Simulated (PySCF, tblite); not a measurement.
# C4H12Ge2: geometry, infrared bands and NMR shifts

Aim: predict the infrared bands and NMR shifts of C4H12Ge2 (`C=[C](C)[GeH2][CH2][GeH3]`).

Programs: tblite 0.8.0 and PySCF 2.14.0, with density-fitted response routines of our own. Each step states its level of theory. These are calculated values for one molecule in the gas phase, unless marked as measured. Atoms are numbered from 0 throughout.

### Step 1. The molecule as given

18 atoms, charge 0, multiplicity 1; geometry from: force field or distance geometry start.

Bonds of the start (Å): C0–C1 1.35, C1–C2 1.49, C1–Ge3 1.93, Ge3–C4 1.95, C4–Ge5 1.94, C0–H6 1.08, C0–H7 1.09, C2–H8 1.11, C2–H9 1.11, C2–H10 1.12, Ge3–H11 1.55, Ge3–H12 1.54, C4–H13 1.12, C4–H14 1.10, Ge5–H15 1.54, Ge5–H16 1.56, Ge5–H17 1.55.

### Step 2. Geometry optimisation with GFN2-xTB

What the job is given:

```
{"job": {"kind": "relax", "xc": "GFN2-xTB", "basis": "xTB"}, "charge": 0, "multiplicity": 1}
C     -1.178200    -1.616000     0.859300
C     -1.237400    -0.493100     0.115700
C     -2.181200     0.599500     0.475200
Ge    -0.044900    -0.291000    -1.388800
C      1.796200    -0.347000    -0.750600
Ge     2.087900     1.110200     0.493600
H     -0.489800    -2.405800     0.611400
H     -1.837400    -1.737900     1.719500
H     -2.082300     1.447200    -0.236300
H     -1.986000     0.973000     1.502000
H     -3.236200     0.222900     0.421400
H     -0.285700    -1.460800    -2.379100
H     -0.312500     1.057300    -2.076300
H      2.486600    -0.233800    -1.625700
H      1.989500    -1.304800    -0.251200
H      1.801700     2.462100    -0.196000
H      3.564400     1.083200     0.988200
H      1.136600     0.941200     1.706200
```

Command:

```bash
$ OMP_NUM_THREADS=1 python probes_run.py task.json out
```

The driver reads the jobs from task.json and runs them one after another.

Output:

```text
step      E/eV     max force
  0    -502.31845    1.591
  1    -502.40625    1.176
  2    -502.44811    0.455
  3    -502.46688    0.296
  4    -502.48396    0.264
  5    -502.48942    0.192
  6    -502.49476    0.192
  7    -502.49787    0.184
  8    -502.50179    0.162
  9    -502.50467    0.170
 10    -502.50659    0.112
 11    -502.50750    0.071
 12    -502.50806    0.074
 13    -502.50848    0.071
 14    -502.50882    0.047
 15    -502.50908    0.039
 16    -502.50929    0.038
 17    -502.50954    0.061
 18    -502.50986    0.074
 19    -502.51024    0.059
 20    -502.51057    0.044
 21    -502.51082    0.035
 22    -502.51104    0.060
 23    -502.51129    0.066
 24    -502.51157    0.045
 25    -502.51184    0.036
 26    -502.51213    0.049
 27    -502.51247    0.081
 28    -502.51287    0.086
 29    -502.51325    0.057
 30    -502.51353    0.030
 31    -502.51374    0.037
 32    -502.51395    0.055
 33    -502.51418    0.052
 34    -502.51443    0.030
 35    -502.51469    0.036
 36    -502.51492    0.038
 37    -502.51510    0.044
 38    -502.51523    0.030
 39    -502.51535    0.026
 40    -502.51548    0.028
 41    -502.51563    0.042
 42    -502.51581    0.044
 43    -502.51597    0.029
 44    -502.51609    0.024
 45    -502.51618    0.024
 46    -502.51628    0.033
 47    -502.51642    0.040
 48    -502.51660    0.043
 49    -502.51676    0.039
 50    -502.51687    0.022
 51    -502.51695    0.022
 52    -502.51704    0.027
 53    -502.51716    0.036
 54    -502.51728    0.033
 55    -502.51738    0.024
 56    -502.51746    0.031
 57    -502.51755    0.029
 58    -502.51765    0.029
 59    -502.51773    0.022
 60    -502.51779    0.020
 61    -502.51784    0.023
 62    -502.51792    0.032
 63    -502.51802    0.035
 64    -502.51812    0.030
 65    -502.51822    0.029
 66    -502.51834    0.034
 67    -502.51850    0.039
 68    -502.51872    0.043
 69    -502.51895    0.040
 70    -502.51922    0.047
 71    -502.51960    0.058
 72    -502.52032    0.096
 73    -502.52146    0.117
 74    -502.52258    0.124
 75    -502.52088    0.268
 76    -502.52463    0.079
 77    -502.52546    0.072
 78    -502.52788    0.134
 79    -502.52948    0.120
 80    -502.53310    0.106
 81    -502.53465    0.130
 82    -502.53788    0.154
 83    -502.53644    0.418
 84    -502.54359    0.104
 85    -502.54658    0.082
 86    -502.54934    0.292
 87    -502.55182    0.125
 88    -502.55323    0.102
 89    -502.55473    0.311
 90    -502.55901    0.078
 91    -502.56037    0.067
 92    -502.56179    0.102
 93    -502.56241    0.060
 94    -502.56297    0.058
 95    -502.56369    0.061
 96    -502.56424    0.063
 97    -502.56479    0.060
 98    -502.56524    0.058
 99    -502.56569    0.062
100    -502.56619    0.059
101    -502.56687    0.074
102    -502.56782    0.069
103    -502.56891    0.087
104    -502.56985    0.087
105    -502.57082    0.085
106    -502.57159    0.095
107    -502.57252    0.080
108    -502.57332    0.059
109    -502.57424    0.055
110    -502.57467    0.041
111    -502.57547    0.054
112    -502.57609    0.068
113    -502.57706    0.094
114    -502.57797    0.093
115    -502.57877    0.069
116    -502.57940    0.068
117    -502.57968    0.088
118    -502.58043    0.066
119    -502.58088    0.049
120    -502.58153    0.049
121    -502.58197    0.056
122    -502.58271    0.054
123    -502.58342    0.055
124    -502.58427    0.071
125    -502.58484    0.070
126    -502.58548    0.057
127    -502.58619    0.059
128    -502.58705    0.064
129    -502.58788    0.070
130    -502.58847    0.058
131    -502.58882    0.038
132    -502.58906    0.034
133    -502.58933    0.043
134    -502.58969    0.042
135    -502.59006    0.048
136    -502.59031    0.036
137    -502.59049    0.043
138    -502.59064    0.045
139    -502.59080    0.042
140    -502.59095    0.032
141    -502.59107    0.024
142    -502.59119    0.025
143    -502.59133    0.025
144    -502.59149    0.027
145    -502.59170    0.033
146    -502.59195    0.031
147    -502.59214    0.047
148    -502.59229    0.026
149    -502.59237    0.024
150    -502.59248    0.023
151    -502.59262    0.025
152    -502.59285    0.034
153    -502.59309    0.035
154    -502.59328    0.036
155    -502.59341    0.033
156    -502.59350    0.029
157    -502.59357    0.032
158    -502.59365    0.013
159    -502.59371    0.014
160    -502.59373    0.012
161    -502.59377    0.012
162    -502.59378    0.010
```

Hardware: 1 thread of Arm Neoverse N1, shared host.

Step by step: (not every step is listed)

```csv
step,energy from step 0 (eV),largest force (eV/Å)
0,0.0000,1.5915
1,-0.0878,1.1762
2,-0.1297,0.4547
3,-0.1484,0.2965
4,-0.1655,0.2640
5,-0.1710,0.1923
6,-0.1763,0.1919
7,-0.1794,0.1842
8,-0.1833,0.1620
22,-0.1926,0.0600
36,-0.1965,0.0384
50,-0.1984,0.0220
64,-0.1997,0.0295
78,-0.2094,0.1341
92,-0.2433,0.1021
106,-0.2531,0.0950
120,-0.2631,0.0492
134,-0.2712,0.0424
148,-0.2738,0.0264
157,-0.2751,0.0316
158,-0.2752,0.0135
159,-0.2753,0.0137
160,-0.2753,0.0124
161,-0.2753,0.0118
162,-0.2753,0.0097
```

Distances of close pairs at the start and the end, largest changes first:

```csv
bond,before (Å),after (Å),change (Å)
Ge5–H16,1.557,1.500,-0.057
Ge5–H17,1.550,1.496,-0.055
Ge5–H15,1.544,1.496,-0.048
Ge3–H11,1.551,1.512,-0.040
C1–Ge3,1.930,1.964,+0.034
C2–H10,1.121,1.091,-0.031
C4–H13,1.120,1.090,-0.030
Ge3–C4,1.949,1.979,+0.030
```

The next job starts from the end point, and lists it.

### Step 3. Infrared spectrum with GFN2-xTB

What the job is given:

```
{"job": {"kind": "ir", "xc": "GFN2-xTB", "basis": "xTB"}, "charge": 0, "multiplicity": 1}
C     -1.576633    -1.795826     0.764179
C     -1.287211    -0.642559     0.181711
C     -1.840556     0.661836     0.658353
Ge    -0.062749    -0.554882    -1.351517
C      1.808108    -0.189820    -0.818939
Ge     2.015769     1.317450     0.417546
H     -1.169678    -2.726757     0.400604
H     -2.230434    -1.863952     1.621841
H     -1.025632     1.341097     0.917963
H     -2.482418     0.532246     1.527807
H     -2.415910     1.132137    -0.139846
H     -0.087926    -1.854144    -2.123679
H     -0.522877     0.528264    -2.295991
H      2.393113    -0.000623    -1.719192
H      2.220848    -1.083958    -0.351358
H      1.386715     2.570045    -0.104920
H      3.467479     1.611059     0.654280
H      1.401234     1.024704     1.749501
```

Output:

```text
mode    cm-1     km/mol
  1      27.3      0.20
  2      58.7      0.36
  3      92.8      0.28
  4     119.4      0.82
  5     139.3      0.07
  6     178.2      0.36
  7     217.1      0.18
  8     312.8      5.31
  9     379.2     11.46
 10     404.1     39.37
 11     446.8     10.06
 12     450.5     11.37
 13     541.7      5.15
 14     566.0     58.37
 15     617.9     54.63
 16     650.5    284.01
 17     682.5     54.69
 18     699.5     75.91
 19     727.4    306.23
 20     786.6    438.14
 21     825.3    107.63
 22     863.4    101.77
 23     871.3    115.92
 24     899.7     37.56
 25     954.3      3.73
 26     996.4      3.42
 27    1004.8      7.09
 28    1034.3      2.01
 29    1085.6     52.57
 30    1187.0      2.60
 31    1391.0      5.87
 32    1411.5      0.80
 33    1417.3      0.44
 34    1467.9      4.65
 35    1473.8      3.08
 36    1686.0      1.50
 37    1896.3    351.47
 38    1964.0    172.92
 39    1971.1    503.22
 40    2047.3    516.90
 41    2063.8    503.34
 42    2951.9     39.36
 43    2959.6     19.34
 44    2965.2     32.37
 45    2991.9     19.71
 46    3019.3     38.01
 47    3056.7     43.67
 48    3083.5     46.54
```

The strongest bands and the atoms that carry them (share of the mass-weighted mode):

```csv
cm⁻¹,km/mol,atoms
650,284.0,"C4 50 %, H11 15 %"
727,306.2,"H12 36 %, C4 19 %, H13 12 %, H14 11 %"
787,438.1,"H15 30 %, H16 29 %, H17 27 %"
1896,351.5,"H11 63 %, H12 36 %"
1964,172.9,"H16 48 %, H15 26 %, H17 24 %"
1971,503.2,"H12 61 %, H11 36 %"
2047,516.9,"H16 49 %, H15 25 %, H17 24 %"
2064,503.3,"H17 50 %, H15 48 %"
```

### Step 4. Nuclear shieldings: PBE0/pcSseg-1

Settings changed since step 3:

```diff
@@ -1,2 +1,2 @@
-{"job": {"kind": "ir", "xc": "GFN2-xTB", "basis": "xTB"}, "charge": 0, "multiplicity": 1}
+{"job": {"kind": "nmr", "xc": "PBE0", "basis": "pcSseg-1"}, "charge": 0, "multiplicity": 1}
 C     -1.576633    -1.795826     0.764179
```

With the program's defaults for keys left out, this is: GIAO PBE0/pcSseg-1 NMR shielding, non-relativistic, gas phase.

Output:

```text
coarse grid: 65216 points
cycle   1  E = -4312.3190455974  dE = -1.003e+00  |g| = 1.236e+00  |ddm| = 3.908e+00
cycle   2  E = -4312.2711240855  dE =  4.792e-02  |g| = 1.249e+00  |ddm| = 1.204e+00
cycle   3  E = -4312.4321758061  dE = -1.611e-01  |g| = 1.221e-01  |ddm| = 7.832e-01
cycle   4  E = -4312.4344848697  dE = -2.309e-03  |g| = 4.668e-02  |ddm| = 1.317e-01
cycle   5  E = -4312.4350431195  dE = -5.582e-04  |g| = 6.417e-03  |ddm| = 4.577e-02
cycle   6  E = -4312.4350532011  dE = -1.008e-05  |g| = 1.846e-03  |ddm| = 9.157e-03
cycle   7  E = -4312.4350540121  dE = -8.110e-07  |g| = 6.298e-04  |ddm| = 2.257e-03
final grid: 135376 points
cycle   8  E = -4312.4350691395  dE =  2.508e-08  |g| = 8.693e-04  |ddm| = 2.005e-03
cycle   9  E = -4312.4350688880  dE =  2.515e-07  |g| = 1.346e-03  |ddm| = 1.666e-03
cycle  10  E = -4312.4350692875  dE = -3.995e-07  |g| = 1.551e-04  |ddm| = 1.068e-03
cycle  11  E = -4312.4350692927  dE = -5.146e-09  |g| = 1.163e-05  |ddm| = 1.246e-04
cycle  12  E = -4312.4350692927  dE = -2.910e-11  |g| = 4.036e-06  |ddm| = 1.567e-05
converged SCF energy = -4312.4350692927

GIAO shielding tensors (ppm)
atom      isotropic    diamagn.    paramagn.     s11        s22        s33       span
  0 C       53.602     252.609    -199.007    -59.997     77.369    143.434    203.431
  1 C       33.192     264.547    -231.356    -79.963     11.532    168.006    247.970
  2 C      156.200     247.358     -91.158    141.958    143.363    183.280     41.322
  3 Ge    1459.063    2755.732   -1296.669   1405.958   1435.641   1535.590    129.632
  4 C      196.968     255.200     -58.232    188.127    197.017    205.759     17.633
  5 Ge    1561.042    2756.331   -1195.289   1492.072   1512.450   1678.605    186.533
  6 H       26.122      31.969      -5.846     22.241     23.851     32.275     10.034
  7 H       25.600      30.803      -5.203     22.027     24.934     29.839      7.811
  8 H       29.449      31.687      -2.237     23.735     30.821     33.793     10.059
  9 H       29.658      30.302      -0.644     26.060     27.359     35.555      9.495
 10 H       29.485      29.577      -0.093     25.538     28.071     34.845      9.308
 11 H       27.277      30.224      -2.948     20.531     22.085     39.214     18.684
 12 H       27.588      30.346      -2.759     22.041     22.318     38.404     16.363
 13 H       31.678      30.426       1.252     24.929     28.957     41.147     16.218
 14 H       31.560      32.040      -0.480     25.390     29.211     40.079     14.689
 15 H       28.149      29.829      -1.680     21.406     23.889     39.152     17.746
 16 H       27.934      28.813      -0.880     20.764     22.163     40.874     20.111
 17 H       28.183      30.432      -2.249     20.957     24.658     38.933     17.976
```

Wall time 76 s (1 thread of Arm Neoverse N1, shared host); peak memory 1 GiB.

Shifts follow as δ = σ(reference) − σ, with reference shieldings (ppm) from runs at the same level and on the same kind of geometry: ¹H TMS 31.72, ¹³C TMS 186.9, ⁷³Ge GeMe4 1331. The references are single molecules in the gas phase. Atoms listed in one row are averaged.

```csv
atoms,environment,σ (ppm),δ (ppm)
C1,fully substituted alkene carbon,33.2,153.7
C0,terminal =CH2 carbon,53.6,133.3
C2,allylic methyl carbon,156.2,30.7
C4,sp3 CH2 bonded to 2 Ge,197.0,-10.0
H7,hydrogen on a terminal =CH2 carbon,25.60,6.12
H6,hydrogen on a terminal =CH2 carbon,26.12,5.59
"H11, H12",hydrogen on a germanium bonded to 2 C,27.43,4.28
"H15, H16, H17",hydrogen on a germanium bonded to C,28.09,3.63
"H8, H9, H10",hydrogen on an allylic methyl carbon,29.53,2.19
"H13, H14",hydrogen on an sp3 CH2 bonded to 2 Ge,31.62,0.10
Ge3,"germanium bonded to 2 C, 2 H",1459,-128
Ge5,"germanium bonded to C, 3 H",1561,-230
```

The run also stored atomic charges by several schemes (e):

```csv
atoms,Mulliken,IAO,Hirshfeld,ESP fit
C0,-0.07,-0.31,-0.11,-0.57
C1,-0.67,-0.20,-0.07,0.16
C2,-0.17,-0.41,-0.12,-0.40
Ge3,0.56,0.62,0.33,0.28
C4,-0.76,-0.75,-0.23,-0.36
Ge5,0.22,0.48,0.29,0.27
```

Mayer bond orders: C0–C1 1.97, C1–C2 1.04, C1–Ge3 0.83, Ge3–C4 0.92, C4–Ge5 0.93.

### Step 5. What came out

| quantity | value |
| --- | --- |
| strongest single infrared mode (GFN2-xTB) | 2047 cm⁻¹, 517 km/mol |
| zero-point energy (GFN2-xTB) | 82.4 kcal/mol |
| ¹³C shifts against TMS (PBE0/pcSseg-1) | 153.7, 133.3, 30.7, -10.0 ppm |
| ¹H shifts against TMS (PBE0/pcSseg-1, means over atoms taken as alike) | 6.12, 5.59, 4.28, 3.63, 2.19, 0.10 ppm |
| ⁷³Ge shifts against GeMe4 (PBE0/pcSseg-1) | -128, -230 ppm |

In words: The optimisation took 162 steps and gained 0.275 eV; among the close pairs (by a distance rule), Ge5–H16 changed most, from 1.557 to 1.500 Å. All 48 modes are real, so the xTB geometry is a minimum. The strongest single mode, at 2047 cm⁻¹, has its largest shares on H16, H15 and H17 (the list is cut at 3 atoms). Unscaled tight-binding wavenumbers are off by several per cent, some by more. Its intensities can rank the bands wrongly. C1 (fully substituted alkene carbon) lies farthest downfield among carbon, at 153.7 ppm; the olefinic region. At PBE0/pcSseg-1: The largest span, 248 ppm, is at C1, where the paramagnetic term is -231 ppm. Spin-orbit coupling is left out, which matters for shieldings and couplings at and beside the heavy atoms.
